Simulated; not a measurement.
This script makes vertical energies of changing the electron count of CH7OSbSi, SMILES OC[SiH2][SbH2] with the program, Python API.

`ip.py`
```python
"""Vertical ionisation energy of CH7OSbSi."""

import logging
import sys

import dft as az
from ase import Atoms

logging.basicConfig(stream=sys.stdout, format="%(name)s: %(message)s")
logger = logging.getLogger("ch7osbsi")
logger.setLevel(logging.INFO)


def energy_of(molecule, charge=0, unpaired=0):
    calc = molecule.calculation().basis(gaussian="def2-SVP").functional("B3LYP")
    if charge:
        calc = calc.charge(charge)
    if unpaired:
        calc = calc.spin("collinear", total=unpaired)
    report = calc.run(threads=1).report
    if report["published_state_doubts"]:
        print("  doubts:", report["published_state_doubts"])
    return report["free_energy_ev"]


def main() -> None:
    atoms = Atoms(["O", "C", "Si", "Sb", "H", "H", "H", "H", "H", "H", "H"], positions=[
        (-1.2694, 1.1064, -0.4398),
        (-0.3032, 1.0966, 0.5071),
        (0.0515, -0.6777, 0.932),
        (1.0405, -1.8832, -1.0822),
        (-0.8855, 0.9817, -1.3488),
        (0.6218, 1.6192, 0.1383),
        (-0.6152, 1.6233, 1.4291),
        (-1.0974, -1.3264, 1.4207),
        (1.1085, -0.6872, 2.0465),
        (1.8649, -0.4671, -1.569),
        (-0.4511, -1.4426, -2.0133),
    ])
    system = az.Crystal.molecule_from_ase(atoms)

    # delta-SCF style differences, no relaxation
    parent = energy_of(system, 0, 0)
    cation = energy_of(system, 1, 1)
    logger.info(f"E(N)   = {parent:.5f} eV")
    logger.info(f"E(N-1) = {cation:.5f} eV  (1 unpaired)")
    logger.info(f"vertical ionisation energy {cation - parent:.3f} eV")


if __name__ == "__main__":
    main()
```

What does it cost to change the electron count at this fixed geometry?

At this unrelaxed geometry removing an electron costs 8.76 eV.

The output:

Output of `python ip.py`:
```text
ch7osbsi: E(N)   = -17610.29702 eV
ch7osbsi: E(N-1) = -17601.54111 eV  (1 unpaired)
ch7osbsi: vertical ionisation energy 8.756 eV
```

Caveats:
- Total energies depend on the basis set; only differences at equal settings carry meaning.
- The geometry is a force-field or estimated start, not a minimum of this method, and the basis set is short of its limit. All parts are taken at fixed geometry, without zero-point energy. At an unrelaxed start these energies can be a whole eV from those at the minimum, and a small affinity can change sign.
- def2 sets replace the cores of elements past krypton by effective core potentials.
- b3lyp holds the VWN-RPA fit, as in Gaussian; the form of ORCA and Turbomole is b3lyp5.
- The whole script took 15 s on 1 thread of Arm Neoverse V2 (shared host), peak memory 0.4 GiB.
